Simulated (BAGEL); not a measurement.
**BNH3SF (SMILES NB(F)S) at RI-MP2/6-311+G(d,p) (density fitting with qzvpp-jkfit)**

Aim: the energy change on altering one bond length of BNH3SF at RI-MP2/6-311+G** (density fitting with qzvpp-jkfit), from 2 runs. 

The calculation is run with BAGEL 1.2.2.

2 further runs of the same task are left out: 2 set aside as unsound or not needed.

### 1 The molecule

BNH3SF: 7 atoms, total charge 0, spin state singlet. SMILES: `NB(F)S`. Geometry: relaxed at GFN2-xTB. This is one conformer, not always the lowest.

Bond lengths: N1–B2 1.389 Å, B2–F3 1.331 Å, B2–S4 1.812 Å, N1–H5 1.004 Å, N1–H6 1.006 Å, S4–H7 1.327 Å. Angles: N1–B2–F3 118.2°, N1–B2–S4 123.5°, F3–B2–S4 118.2°, B2–N1–H5 125.3°, B2–N1–H6 121.2°, B2–S4–H7 96.6°, H5–N1–H6 113.5°.

### 2 A single-point energy at RI-MP2/6-311+G(d,p) (density fitting with qzvpp-jkfit)

Contents of mp2.json:

```json
{ "bagel": [

{
  "title": "molecule",
  "basis": "6-311+gss.json",
  "df_basis": "qzvpp-jkfit",
  "angstrom": "true",
  "geometry": [
    { "atom": "N", "xyz": [   -0.158770,    0.722100,    0.592520 ] },
    { "atom": "B", "xyz": [    0.223960,   -0.562120,    0.225210 ] },
    { "atom": "F", "xyz": [    0.639230,   -1.392210,    1.179430 ] },
    { "atom": "S", "xyz": [    0.182100,   -1.169880,   -1.481210 ] },
    { "atom": "H", "xyz": [   -0.489480,    1.430730,   -0.036570 ] },
    { "atom": "H", "xyz": [   -0.125280,    1.022070,    1.551710 ] },
    { "atom": "H", "xyz": [   -0.271750,   -0.050680,   -2.031090 ] }
  ]
},
{ "title": "hf" },
{ "title": "mp2", "ncore": 8 }

]}
```

The basis set 6-311+G** is read from a file made from the Basis Set Exchange's data (not shown).

Command:

```bash
BAGEL_NUM_THREADS=1 BAGEL mp2.json > mp2.out
```

The log of the run:

```text
* using 1 threads per process

  ===============================================================
  ===============================================================

  *** Geometry ***

  { "atom" : "N", "xyz" : [     -0.300032,      1.364571,      1.119701 ] },
  { "atom" : "B", "xyz" : [      0.423223,     -1.062253,      0.425585 ] },
  { "atom" : "F", "xyz" : [      1.207970,     -2.630896,      2.228800 ] },
  { "atom" : "S", "xyz" : [      0.344119,     -2.210753,     -2.799081 ] },
  { "atom" : "H", "xyz" : [     -0.924983,      2.703688,     -0.069107 ] },
  { "atom" : "H", "xyz" : [     -0.236745,      1.931432,      2.932307 ] },
  { "atom" : "H", "xyz" : [     -0.513533,     -0.095771,     -3.838204 ] },

  Number of auxiliary basis functions:      411

  Since a DF basis is specified, we compute 2- and 3-index integrals:
    o Being stored without compression. Storage requirement is 0.043 GB

  Number of basis functions:      114
  Number of electrons      :       40

    * METHOD: MOLECULE                             0.12

  *** RHF ***

  === Nuclear Repulsion ===
   147.0208203882

      * DIIS with orbital gradients will be used.

  === RHF iteration (6-311+gss.json) ===
      0       -577.71347447          0.02948311           0.04
      1       -577.94463638          0.01848607           0.03
      2       -578.04914127          0.00169547           0.03
      3       -578.05108089          0.00058642           0.03
      4       -578.05123900          0.00014123           0.03
      5       -578.05125217          0.00003674           0.03
      6       -578.05125342          0.00001270           0.03
      7       -578.05125359          0.00000255           0.03
      8       -578.05125360          0.00000105           0.03
      9       -578.05125360          0.00000049           0.03
     10       -578.05125360          0.00000014           0.03
     11       -578.05125360          0.00000006           0.03
     12       -578.05125360          0.00000002           0.03
     13       -578.05125360          0.00000001           0.03
    * SCF iteration converged.

    * Permanent dipole moment:
           (    0.429016,    -1.267259,     0.009380) a.u.

    * METHOD: HF                                   0.57

  *** RHF ***

  === Nuclear Repulsion ===
   147.0208203882

      * DIIS with orbital gradients will be used.

  === RHF iteration (6-311+gss.json) ===
      0       -578.05125360          0.00000000           0.03
    * SCF iteration converged.

    * Permanent dipole moment:
           (    0.429016,    -1.267259,     0.009379) a.u.

  === DF-MP2 calculation ===

    * freezing 8 orbitals
    * 3-index integral transformation done
    * assembly done

      MP2 correlation energy:   -0.6093634204      0.03

      MP2 total energy:       -578.6606170214

    * METHOD: MP2                                  0.10

  ===============================================================
```

Run time: 0.96 s. Hardware: 1 thread of AMD EPYC 9R45 (Zen 5), shared host; peak memory 0.13 GiB.

### 3 The distorted shape at the same level

Contents of mp2.json:

```json
{ "bagel" : [

{
  "title" : "molecule",
  "basis" : "6-311+gss.json",
  "df_basis" : "qzvpp-jkfit",
  "angstrom" : true,
  "geometry" : [
    { "atom" : "N", "xyz" : [      -0.350135,       1.364209,       0.776175 ] },
    { "atom" : "B", "xyz" : [       0.223960,      -0.562120,       0.225210 ] },
    { "atom" : "F", "xyz" : [       0.639230,      -1.392210,       1.179430 ] },
    { "atom" : "S", "xyz" : [       0.182100,      -1.169880,      -1.481210 ] },
    { "atom" : "H", "xyz" : [      -0.680845,       2.072839,       0.147085 ] },
    { "atom" : "H", "xyz" : [      -0.316645,       1.664179,       1.735365 ] },
    { "atom" : "H", "xyz" : [      -0.271750,      -0.050680,      -2.031090 ] }
  ]
},

{
  "title" : "hf"
},

{
  "title" : "mp2",
  "ncore" : 8
}

]}
```

The basis set 6-311+G** is read from a file made from the Basis Set Exchange's data (not shown).

Command:

```bash
BAGEL_NUM_THREADS=1 BAGEL mp2.json > mp2.out
```

The log of the run:

```text
* using 1 threads per process

  ===============================================================
  ===============================================================

  *** Geometry ***

  { "atom" : "N", "xyz" : [     -0.661659,      2.577981,      1.466758 ] },
  { "atom" : "B", "xyz" : [      0.423223,     -1.062253,      0.425585 ] },
  { "atom" : "F", "xyz" : [      1.207970,     -2.630896,      2.228800 ] },
  { "atom" : "S", "xyz" : [      0.344119,     -2.210753,     -2.799081 ] },
  { "atom" : "H", "xyz" : [     -1.286611,      3.917098,      0.277950 ] },
  { "atom" : "H", "xyz" : [     -0.598372,      3.144843,      3.279365 ] },
  { "atom" : "H", "xyz" : [     -0.513533,     -0.095771,     -3.838204 ] },

  Number of auxiliary basis functions:      411

  Since a DF basis is specified, we compute 2- and 3-index integrals:
    o Being stored without compression. Storage requirement is 0.043 GB

  Number of basis functions:      114
  Number of electrons      :       40

    * METHOD: MOLECULE                             0.12

  *** RHF ***

  === Nuclear Repulsion ===
   133.6400468141

      * DIIS with orbital gradients will be used.

  === RHF iteration (6-311+gss.json) ===
      0       -577.44210245          0.03415014           0.04
      1       -577.62751538          0.02878468           0.04
      2       -577.90859076          0.00231228           0.04
      3       -577.91258330          0.00125336           0.04
      4       -577.91345064          0.00031252           0.04
      5       -577.91358987          0.00012904           0.04
      6       -577.91361850          0.00005735           0.04
      7       -577.91362479          0.00001874           0.03
      8       -577.91362517          0.00001162           0.03
      9       -577.91362525          0.00000294           0.03
     10       -577.91362526          0.00000164           0.03
     11       -577.91362526          0.00000043           0.03
     12       -577.91362526          0.00000015           0.03
     13       -577.91362526          0.00000006           0.03
     14       -577.91362526          0.00000004           0.03
     15       -577.91362526          0.00000002           0.03
     16       -577.91362526          0.00000001           0.03
    * SCF iteration converged.

    * Permanent dipole moment:
           (    0.125643,    -0.111860,     0.621009) a.u.

    * METHOD: HF                                   0.70

  *** RHF ***

  === Nuclear Repulsion ===
   133.6400468141

      * DIIS with orbital gradients will be used.

  === RHF iteration (6-311+gss.json) ===
      0       -577.91362526          0.00000000           0.03
    * SCF iteration converged.

    * Permanent dipole moment:
           (    0.125643,    -0.111860,     0.621009) a.u.

  === DF-MP2 calculation ===

    * freezing 8 orbitals
    * 3-index integral transformation done
    * assembly done

      MP2 correlation energy:   -0.6238566574      0.03

      MP2 total energy:       -578.5374819218

    * METHOD: MP2                                  0.10

  ===============================================================
```

Wall time 1.1 s (1 thread of AMD EPYC 9R45 (Zen 5), shared host); peak memory 0.13 GiB.

### 4 What came out

At RI-MP2/6-311+G** (density fitting with qzvpp-jkfit), 8 core orbitals frozen:

```
                                                         quantity          value
                                        first shape: total energy  -578.66062 Eh
         first shape: correlation energy (8 core orbitals frozen)     -609.4 mEh
                                    distorted shape: total energy  -578.53748 Eh
     distorted shape: correlation energy (8 core orbitals frozen)     -623.9 mEh
energy change with the N1–B2 bond stretched from 1.389 to 2.084 Å       3.351 eV
```

What this shows: With the N1–B2 bond stretched from 1.389 to 2.084 Å the energy rises by 3.35 eV (77 kcal/mol). The first shape isn't relaxed at this level, so the change isn't measured from a minimum.
